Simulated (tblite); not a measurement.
# C3H10BFS: the cost of one run

Programs: tblite 0.8.0 and PySCF 2.14.0, with density-fitted response routines of our own. Each step states its level of theory. These are calculated values for one molecule in the gas phase, unless marked as measured. Atoms count from 0, in the outputs and in this text.

## (1) The molecule as given

16 atoms, charge 0, multiplicity 1; geometry from: force field or distance geometry start.

Bonds of the start (Å): C0–B1 1.61, B1–S2 1.80, S2–C3 1.73, S2–C4 1.75, C4–F5 1.37, C0–H6 1.11, C0–H7 1.11, C0–H8 1.11, B1–H9 1.20, B1–H10 1.19, C3–H11 1.13, C3–H12 1.11, C3–H13 1.11, C4–H14 1.12, C4–H15 1.13.

## (2) Optimising the geometry with GFN2-xTB

Job settings and geometry (Å):

```
{"job": {"kind": "relax", "xc": "GFN2-xTB", "basis": "xTB"}, "charge": 0, "multiplicity": 1}
C      2.178200    -0.173300     0.810300
B      1.112900    -0.353900    -0.390000
S     -0.523400     0.025200     0.268900
C     -1.735300    -1.208700     0.187000
C     -1.078700     1.671600     0.100700
F     -2.336200     1.894600     0.599400
H      1.701700    -0.605700     1.712400
H      2.460000     0.895600     0.953900
H      3.039100    -0.825100     0.567500
H      1.243000    -1.490100    -0.769500
H      1.416900     0.420600    -1.246900
H     -1.651700    -1.872600     1.102400
H     -1.649200    -1.860000    -0.703100
H     -2.786900    -0.847900     0.179900
H     -1.053500     2.003200    -0.963600
H     -0.344500     2.335400     0.649100
```

Run with:

```console
$ OMP_NUM_THREADS=1 python probes_run.py task.json out
```

One launch serves the whole session: the jobs run in the order shown.

**Question.** How long does this first job take on 1 thread of Arm Neoverse N1, shared host?

About 1.1 s.
